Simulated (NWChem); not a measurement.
```tsv
	SMILES	formula	geometry optimised at
A	C1OCOCO1	C3H6O3	PBE0/def2-SVP
B	ClC=C(Cl)Cl	C2HCl3	PBE0/def2-SVP
C	B	BH3	PBE0/def2-SVP
D	C=C=C(C)C	C5H8	PBE0/def2-SVP
```

**Question.** Rank by dipole moment, lowest first, as NWChem gives it at B3LYP/STO-3G. Flexible species stand in one conformer each, which need not be the lowest.

**Answer.** C (0.00 D), D (0.52 D), B (1.26 D), A (1.66 D)
